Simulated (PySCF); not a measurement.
# C7H9N: a tour of settings

Aim: see how C7H9N (`C#C[C@H]1CCCC=N1`) answers to the choice of functional, basis, grid and SCF options, and what happens with inputs that are wrong on purpose.

The runs use PySCF 2.14.0, with density-fitted response routines of our own; the level of theory stands in each step. All values are computed, except where a source is named. Atoms count from 0, in the outputs and in this text.

## 1. Starting geometry

17 atoms, charge 0, multiplicity 1; geometry from: GFN2-xTB.

Bonds of the start (Å): C0–C1 1.20, C1–C2 1.46, C2–C3 1.54, C3–C4 1.53, C4–C5 1.53, C5–C6 1.50, C6–N7 1.25, N7–C2 1.45, C0–H8 1.05, C2–H9 1.10, C3–H10 1.09, C3–H11 1.09, C4–H12 1.09, C4–H13 1.09, C5–H14 1.10, C5–H15 1.09, C6–H16 1.09.

## 2. Ultraviolet spectrum: BHandHLYP/def2-SVPD

Job settings and geometry (Å):

```
{"job": {"kind": "uv", "xc": "BHandHLYP", "basis": "def2-SVPD", "nstates": 1, "ntriplets": 5, "tda": false, "scf": {"aux": "def2-universal-jkfit"}}, "charge": 0, "multiplicity": 1}
C      2.736854     1.102909     0.269115
C      1.830013     0.798191    -0.449378
C      0.681730     0.428947    -1.265205
C      0.253713    -1.018624    -0.971002
C     -0.411523    -1.068341     0.400791
C     -1.643429    -0.165709     0.385286
C     -1.348111     1.131038    -0.312976
N     -0.361318     1.409149    -1.034801
H      3.553237     1.365798     0.872824
H      0.970966     0.533858    -2.320550
H      1.125286    -1.673904    -1.005417
H     -0.455164    -1.342569    -1.737187
H      0.297049    -0.706755     1.149991
H     -0.688318    -2.092364     0.659713
H     -2.467143    -0.651545    -0.149478
H     -1.994370     0.042895     1.398515
H     -2.086471     1.919056    -0.194245
```

Method: TDDFT BHandHLYP/def2-SVPD, vertical, gas phase, core orbitals frozen in the response.

The run is started by

```sh
> OMP_NUM_THREADS=1 python probes_run.py task.json out
```

This one command runs all jobs of the session in turn.

Standard output:

```text
final grid: 137800 points
cycle   1  E = -326.3409022329  dE =  1.420e+00  |g| = 4.196e-01  |ddm| = 9.901e+00
cycle   2  E = -326.3644030652  dE = -2.350e-02  |g| = 3.580e-01  |ddm| = 2.723e+00
cycle   3  E = -326.3910377041  dE = -2.663e-02  |g| = 9.576e-02  |ddm| = 1.568e+00
cycle   4  E = -326.3927834012  dE = -1.746e-03  |g| = 3.975e-02  |ddm| = 3.716e-01
cycle   5  E = -326.3931437915  dE = -3.604e-04  |g| = 8.052e-03  |ddm| = 1.422e-01
cycle   6  E = -326.3931567805  dE = -1.299e-05  |g| = 4.669e-03  |ddm| = 2.368e-02
cycle   7  E = -326.3931621859  dE = -5.405e-06  |g| = 8.673e-04  |ddm| = 9.230e-03
cycle   8  E = -326.3931624050  dE = -2.192e-07  |g| = 3.317e-04  |ddm| = 4.909e-03
cycle   9  E = -326.3931624376  dE = -3.257e-08  |g| = 8.717e-05  |ddm| = 1.522e-03
cycle  10  E = -326.3931624399  dE = -2.353e-09  |g| = 2.126e-05  |ddm| = 3.974e-04
cycle  11  E = -326.3931624401  dE = -1.553e-10  |g| = 6.882e-06  |ddm| = 9.921e-05
converged SCF energy = -326.3931624401

Static polarisability (au): isotropic 81.172, principal 72.262 73.129 98.125

Singlet excitations
state   eV       nm        f      main configurations
  1   5.1539    240.6   0.00177   H->L 0.58, H->L+1 0.26

Triplet excitations (Tamm-Dancoff, eV): 4.3865 4.9256 5.3960 5.9330 5.9514
```

Run time: 36 s. Hardware: 1 thread of Arm Neoverse V2, shared host; peak memory 0.92 GiB.

The orbitals next to the gap, with their largest atomic shares:

| orbital | eV | atoms |
| --- | --- | --- |
| HOMO−3 | -9.84 | N7 34 %, C6 22 %, C2 10 % |
| HOMO−2 | -9.06 | C1 34 %, C0 34 %, N7 13 % |
| HOMO−1 | -8.91 | C0 40 %, C1 38 %, C2 5 % |
| HOMO | -8.25 | N7 44 %, C2 10 %, C6 10 % |
| LUMO | 0.94 | C6 22 %, N7 18 %, C5 11 % |
| LUMO+1 | 1.25 | C6 18 %, N7 11 %, C5 10 % |
| LUMO+2 | 1.67 | H11 13 %, H9 12 %, C0 11 % |

Leading natural transition orbitals of singlet state 1: the hole lies on N7 62 %; C2, C5, C6 about 7 % each; H16 6 %; the particle on C6 37 %; N7 34 %; H16 10 %.

Ground-state properties from the same run:

| property | computed |
| --- | --- |
| dipole moment (D) | 2.49 |
| polarisability (Å³) | 12.03 |
| HOMO–LUMO gap (eV) | 9.18 |
| −ε(HOMO) (eV) | 8.25 |

Orbitals, density, ELF and potential are computed afterwards from the orbital file.

Frontier orbitals at BHandHLYP/def2-SVPD, with the share of their density that lies nearest to each atom:

| orbital | energy (eV) | lies on |
| --- | --- | --- |
| HOMO | -8.25 | N7 48 %; C2, C3 about 7 % each; C0, C5, C6 about 6 % each |
| LUMO | 0.94 | C6 19 %; N7 18 %; H14 11 % |

ELF in a plane through or near 4 of the atoms.

Values, 10 rows by 14 columns:
```
0.00 0.00 0.00 0.00 0.00 0.00 0.00 0.00 0.00 0.00 0.00 0.00 0.00 0.00
0.00 0.00 0.00 0.00 0.00 0.00 0.00 0.00 0.00 0.00 0.00 0.00 0.00 0.00
0.00 0.00 0.00 0.00 0.01 0.00 0.01 0.03 0.36 0.47 0.00 0.00 0.00 0.00
0.00 0.00 0.04 0.24 0.51 0.16 0.03 0.46 0.33 0.06 0.00 0.00 0.00 0.00
0.00 0.00 0.61 0.84 0.26 0.75 0.04 0.06 0.56 0.76 0.16 0.02 0.00 0.00
0.00 0.00 0.16 0.61 0.79 0.62 0.05 0.62 0.92 0.46 0.38 0.03 0.00 0.00
0.00 0.00 0.01 0.20 0.36 0.02 0.06 0.45 0.88 0.31 0.01 0.00 0.00 0.00
0.00 0.00 0.00 0.00 0.00 0.01 0.02 0.18 0.99 0.94 0.00 0.00 0.00 0.00
0.00 0.00 0.00 0.00 0.00 0.00 0.00 0.00 0.08 0.01 0.00 0.00 0.00 0.00
0.00 0.00 0.00 0.00 0.00 0.00 0.00 0.00 0.00 0.00 0.00 0.00 0.00 0.00
```
The map spans 12.5 Å across and 9.9 Å up, centred on the molecule. Atoms in the plane (x, y in Å): C0 (-2.9, 0.5), C4 (0.7, -0.9), C5 (1.7, 0.3), H13 (1.2, -1.8).

log10 of the density (e/Å³) in the same plane.

Ten even steps from '0' (-4.0) to '9' (1.2):
```
0000000000000000000000000000
0000000000000000000000000000
0000000000000001111000000000
0000000000001123333210000000
0000011222122334444310000000
0001223333333445554321000000
0002344554444455655432100000
0013456666554456666543200000
0013567887654456777653210000
0023567987765556788654310000
0013456777655677777654210000
0002345565555689876543210000
0001233444445678875432100000
0000012223344567775321000000
0000000112233456665310000000
0000000001122334443210000000
0000000000111122222100000000
0000000000000000000000000000
0000000000000000000000000000
0000000000000000000000000000
```
The map spans 12.5 Å across and 9.9 Å up, centred on the molecule. Atoms in the plane (x, y in Å): C0 (-2.9, 0.5), C4 (0.7, -0.9), C5 (1.7, 0.3), H13 (1.2, -1.8).

On the surface of density 0.002 e/bohr³ the electrostatic potential runs from -1.83 V near N7 to 1.26 V near H8.

## 3. Indirect couplings: BHandHLYP/6-31G*

Settings changed since step 2:

```diff
@@ -1,2 +1,2 @@
-{"job": {"kind": "uv", "xc": "BHandHLYP", "basis": "def2-SVPD", "nstates": 1, "ntriplets": 5, "tda": false, "scf": {"aux": "def2-universal-jkfit"}}, "charge": 0, "multiplicity": 1}
+{"job": {"kind": "j", "xc": "BHandHLYP", "basis": "6-31G*", "scf": {"aux": "def2-universal-jkfit"}}, "charge": 0, "multiplicity": 1}
 C      2.736854     1.102909     0.269115
```

Level: BHandHLYP/6-31G* indirect spin-spin coupling, non-relativistic, gas phase.

Standard output:

```text
final grid: 137800 points
cycle   1  E = -326.5566210607  dE =  1.504e+00  |g| = 4.317e-01  |ddm| = 3.975e+00
cycle   2  E = -326.5826422023  dE = -2.602e-02  |g| = 3.576e-01  |ddm| = 9.155e-01
cycle   3  E = -326.6095227479  dE = -2.688e-02  |g| = 9.382e-02  |ddm| = 3.964e-01
cycle   4  E = -326.6112324277  dE = -1.710e-03  |g| = 3.871e-02  |ddm| = 9.964e-02
cycle   5  E = -326.6115746021  dE = -3.422e-04  |g| = 7.818e-03  |ddm| = 4.714e-02
cycle   6  E = -326.6115870207  dE = -1.242e-05  |g| = 4.435e-03  |ddm| = 1.056e-02
cycle   7  E = -326.6115918467  dE = -4.826e-06  |g| = 1.002e-03  |ddm| = 4.318e-03
cycle   8  E = -326.6115921243  dE = -2.776e-07  |g| = 3.540e-04  |ddm| = 1.581e-03
cycle   9  E = -326.6115921620  dE = -3.773e-08  |g| = 8.124e-05  |ddm| = 5.640e-04
cycle  10  E = -326.6115921640  dE = -1.954e-09  |g| = 2.130e-05  |ddm| = 1.277e-04
cycle  11  E = -326.6115921641  dE = -1.411e-10  |g| = 6.045e-06  |ddm| = 3.124e-05
converged SCF energy = -326.6115921641

Indirect spin-spin couplings (Hz)
  i      j    bonds     total        FC       PSO       DSO        SD
  0 C    1 C    1    188.923   181.700     7.114     0.109         -
  0 C    2 C    2      6.065     6.251    -0.075    -0.111         -
  0 C    3 C    3      4.453     4.544    -0.040    -0.051         -
  0 C    6 C    4      0.710     0.715     0.047    -0.053         -
  0 C    7 N    3     -2.088    -2.067    -0.003     0.018    -0.036
  0 C    8 H    1    241.425   242.921    -2.070     0.574         -
  0 C    9 H    3      8.787     8.570     0.630    -0.413         -
  0 C   11 H    4      1.574     1.665     0.304    -0.396         -
  0 C   14 H    6      0.244     0.334     0.199    -0.289         -
  1 C    2 C    1     83.637    84.764    -1.428     0.300         -
  1 C    3 C    2     -5.751    -5.782    -0.028     0.059         -
  1 C    4 C    3      1.159     1.133    -0.019     0.045         -
  1 C    5 C    4     -1.318    -1.329     0.024    -0.012         -
  1 C    6 C    3      6.727     6.679     0.071    -0.022         -
  1 C    7 N    2      3.847     3.674     0.055    -0.031     0.150
  1 C    8 H    2     30.206    26.716     4.654    -1.163         -
  1 C    9 H    2    -17.788   -17.665    -0.176     0.053         -
  1 C   10 H    3      3.064     2.905    -0.081     0.239         -
  1 C   11 H    3      7.908     8.011     0.249    -0.352         -
  1 C   13 H    4     -0.448    -0.393     0.163    -0.218         -
  1 C   14 H    5      3.763     3.841     0.194    -0.272         -
  1 C   15 H    5      2.070     2.101     0.097    -0.129         -
  1 C   16 H    4     -3.359    -3.282     0.187    -0.263         -
  2 C    3 C    1     49.190    49.166    -0.256     0.279         -
  2 C    4 C    2     -3.444    -3.471    -0.032     0.059         -
  2 C    5 C    3      6.938     7.014    -0.094     0.019         -
  2 C    6 C    2     -6.561    -6.201    -0.340    -0.020         -
  2 C    7 N    1     -6.386    -6.081     0.404    -0.121    -0.588
  2 C    8 H    3      4.716     4.887     0.251    -0.422         -
  2 C    9 H    1    184.056   182.676     0.144     1.236         -
  2 C   10 H    2     -3.719    -3.801     0.030     0.052         -
  2 C   11 H    2     -2.914    -2.948    -0.051     0.085         -
  2 C   12 H    3      2.908     2.811    -0.094     0.191         -
  2 C   13 H    3      6.166     6.292     0.236    -0.362         -
  2 C   14 H    4     -2.182    -2.109     0.100    -0.174         -
  2 C   15 H    4     -1.467    -1.328     0.158    -0.297         -
  2 C   16 H    3     13.601    13.909     0.204    -0.512         -
  3 C    4 C    1     47.935    47.984    -0.287     0.238         -
  3 C    5 C    2     -2.669    -2.648    -0.062     0.040         -
  3 C    6 C    3      6.051     6.156    -0.133     0.028         -
  3 C    7 N    2      0.418     0.343     0.091    -0.008    -0.008
  3 C    8 H    4     -2.634    -2.490     0.107    -0.251         -
  3 C    9 H    2     -3.463    -3.477     0.033    -0.019         -
  3 C   10 H    1    157.007   155.402     0.604     1.000         -
  3 C   11 H    1    155.550   153.847     0.665     1.038         -
  3 C   12 H    2     -4.465    -4.528     0.061     0.002         -
  3 C   13 H    2     -4.129    -4.119     0.069    -0.079         -
  3 C   14 H    3      1.086     1.038     0.036     0.012         -
  3 C   15 H    3      6.165     6.323     0.243    -0.401         -
  3 C   16 H    4     -1.277    -1.108     0.224    -0.394         -
  4 C    5 C    1     49.549    49.429    -0.112     0.231         -
  4 C    6 C    2     -2.705    -2.681    -0.064     0.040         -
  4 C    7 N    3     -0.904    -1.001     0.081    -0.001     0.017
  4 C    9 H    3      4.866     4.997     0.271    -0.402         -
  4 C   10 H    2     -4.389    -4.399     0.081    -0.071         -
  4 C   11 H    2     -3.762    -3.796     0.077    -0.043         -
  4 C   12 H    1    157.454   155.824     0.596     1.034         -
  4 C   13 H    1    155.861   154.166     0.744     0.951         -
  4 C   14 H    2     -5.009    -5.049     0.112    -0.073         -
  4 C   15 H    2     -3.548    -3.563     0.112    -0.097         -
  4 C   16 H    3      4.175     4.345     0.245    -0.415         -
  5 C    6 C    1     52.471    53.430    -1.215     0.256         -
  5 C    7 N    2      2.285     1.771     0.564     0.016    -0.066
  5 C    9 H    4     -1.637    -1.484     0.188    -0.341         -
  5 C   10 H    3      6.119     6.256     0.268    -0.405         -
  5 C   11 H    3      2.814     2.692    -0.002     0.124         -
  5 C   12 H    2     -3.540    -3.581     0.070    -0.028         -
  5 C   13 H    2     -4.290    -4.296     0.101    -0.095         -
  5 C   14 H    1    153.786   151.996     0.816     0.975         -
  5 C   15 H    1    156.100   154.373     0.785     0.942         -
  5 C   16 H    2     10.956    11.184    -0.036    -0.191         -
  6 C    7 N    1    -19.426   -24.244     7.489    -0.085    -2.586
  6 C    9 H    3      9.331     9.618     0.209    -0.497         -
  6 C   10 H    4     -0.581    -0.329     0.153    -0.406         -
  6 C   11 H    4     -0.534    -0.469    -0.106     0.041         -
  6 C   12 H    3      0.836     0.853    -0.044     0.027         -
  6 C   13 H    3      6.175     6.356     0.204    -0.385         -
  6 C   14 H    2    -11.747   -11.777    -0.017     0.047         -
  6 C   15 H    2     -8.422    -8.290    -0.138     0.006         -
  6 C   16 H    1    185.158   184.728    -0.625     1.055         -
  7 N    8 H    4      1.235     1.169    -0.058     0.096     0.027
  7 N    9 H    2      0.049    -0.106     0.204    -0.030    -0.019
  7 N   10 H    3     -0.727    -0.870    -0.010     0.172    -0.020
  7 N   11 H    3     -0.055    -0.068    -0.019     0.003     0.029
  7 N   12 H    4      0.184     0.114     0.030     0.014     0.026
  7 N   13 H    4     -0.193    -0.355    -0.037     0.168     0.029
  7 N   14 H    3     -5.369    -5.389    -0.055     0.129    -0.053
  7 N   15 H    3     -3.337    -3.532    -0.002     0.174     0.023
  7 N   16 H    2     -8.672   -10.065     1.335     0.148    -0.091
  8 H    9 H    4     -5.411    -4.754     0.841    -1.497         -
  8 H   10 H    5     -0.353     0.050     0.266    -0.670         -
  8 H   11 H    5     -0.886    -0.314     0.763    -1.335         -
  8 H   12 H    6     -0.181    -0.036    -0.143    -0.001         -
  8 H   13 H    6     -0.423    -0.034     0.439    -0.828         -
  8 H   14 H    7     -0.450    -0.026     0.594    -1.018         -
  8 H   15 H    7     -0.290    -0.014     0.274    -0.551         -
  8 H   16 H    6     -0.604    -0.204     0.459    -0.860         -
  9 H   10 H    3      1.229     1.481     0.136    -0.388         -
  9 H   11 H    3      5.284     5.308    -0.336     0.312         -
  9 H   12 H    4     -0.924    -0.300     1.037    -1.661         -
  9 H   13 H    4      0.661     1.259     1.116    -1.714         -
  9 H   14 H    5      2.800     3.224     0.639    -1.063         -
  9 H   16 H    4     -4.051    -3.326     1.063    -1.788         -
 10 H   11 H    2    -17.268   -16.426     1.053    -1.895         -
 10 H   12 H    3      2.787     2.994    -0.085    -0.122         -
 10 H   13 H    3      4.032     4.288    -0.059    -0.196         -
 10 H   14 H    4     -1.120    -0.562     0.866    -1.424         -
 10 H   15 H    4      0.584     1.208     1.103    -1.726         -
 10 H   16 H    5      0.248     0.978     1.133    -1.863         -
 11 H   12 H    3     12.785    13.861     1.519    -2.594         -
 11 H   13 H    3      2.637     2.923     0.022    -0.308         -
 11 H   15 H    4     -0.787    -0.162     0.999    -1.624         -
 11 H   16 H    5     -0.302     0.224     0.668    -1.193         -
 12 H   13 H    2    -17.740   -16.886     1.040    -1.894         -
 12 H   14 H    3     11.527    12.581     1.485    -2.539         -
 12 H   15 H    3      5.465     5.562    -0.313     0.216         -
 12 H   16 H    4     -1.105    -0.547     0.753    -1.312         -
 13 H   14 H    3      6.411     6.539    -0.204     0.076         -
 13 H   15 H    3      1.099     1.547     0.286    -0.733         -
 13 H   16 H    4      0.969     1.611     1.117    -1.759         -
 14 H   15 H    2    -23.993   -23.210     1.186    -1.969         -
 14 H   16 H    3      2.616     3.017     0.311    -0.713         -
 15 H   16 H    3      4.110     4.276    -0.041    -0.124         -
```

Run time: 21 s. Hardware: 1 thread of Arm Neoverse V2, shared host; peak memory 0.89 GiB.

The basis is not made for couplings: without tight functions at the nuclei these values are rough.

Beyond four bonds or across contacts, the largest of 1 Hz or more: C1–H14 3.8 Hz, H9–H14 2.8 Hz, C1–H15 2.1 Hz.

A choice of the couplings up to four bonds, sorted by the number of bonds; isotopes 13C, 1H, 15N:

| pair | bonds | J (Hz) | Fermi contact (Hz) | dihedral (°) |
| --- | --- | --- | --- | --- |
| C0–H8 | 1 | 241.4 | 242.9 | – |
| C0–C1 | 1 | 188.9 | 181.7 | – |
| C6–H16 | 1 | 185.2 | 184.7 | – |
| C2–H9 | 1 | 184.1 | 182.7 | – |
| C4–H12 | 1 | 157.5 | 155.8 | – |
| C3–H10 | 1 | 157.0 | 155.4 | – |
| C5–H15 | 1 | 156.1 | 154.4 | – |
| C4–H13 | 1 | 155.9 | 154.2 | – |
| C3–H11 | 1 | 155.6 | 153.8 | – |
| C1–H8 | 2 | 30.2 | 26.7 | – |
| H14–H15 | 2 | -24.0 | -23.2 | – |
| C1–H9 | 2 | -17.8 | -17.7 | – |
| H12–H13 | 2 | -17.7 | -16.9 | – |
| H10–H11 | 2 | -17.3 | -16.4 | – |
| C6–H14 | 2 | -11.7 | -11.8 | – |
| C5–H16 | 2 | 11.0 | 11.2 | – |
| N7–H16 | 2 | -8.7 | -10.1 | – |
| C6–H15 | 2 | -8.4 | -8.3 | – |
| C2–H16 | 3 | 13.6 | 13.9 | -180 |
| H11–H12 | 3 | 12.8 | 13.9 | -178 |
| H12–H14 | 3 | 11.5 | 12.6 | -165 |
| C6–H9 | 3 | 9.3 | 9.6 | 141 |
| C0–H9 | 3 | 8.8 | 8.6 | – |
| C1–H11 | 3 | 7.9 | 8.0 | -168 |
| C2–C5 | 3 | 6.9 | 7.0 | – |
| C1–C6 | 3 | 6.7 | 6.7 | -104 |
| H13–H14 | 3 | 6.4 | 6.5 | -46 |
| H8–H9 | 4 | -5.4 | -4.8 | – |
| H9–H16 | 4 | -4.1 | -3.3 | – |
| C1–H16 | 4 | -3.4 | -3.3 | – |
| C3–H8 | 4 | -2.6 | -2.5 | – |
| C2–H14 | 4 | -2.2 | -2.1 | – |
| C5–H9 | 4 | -1.6 | -1.5 | – |
| C0–H11 | 4 | 1.6 | 1.7 | – |
| C2–H15 | 4 | -1.5 | -1.3 | – |
| C1–C5 | 4 | -1.3 | -1.3 | – |

The spin-dipole term was solved for some atoms only; pairs without it lack that part.

Quadrupole couplings from the field gradients of the same density:

| atom | isotope | eQq/h (MHz) | η |
| --- | --- | --- | --- |
| N7 | 14N | -4.962 | 0.24 |

(Part 1 of 2 ends here.)
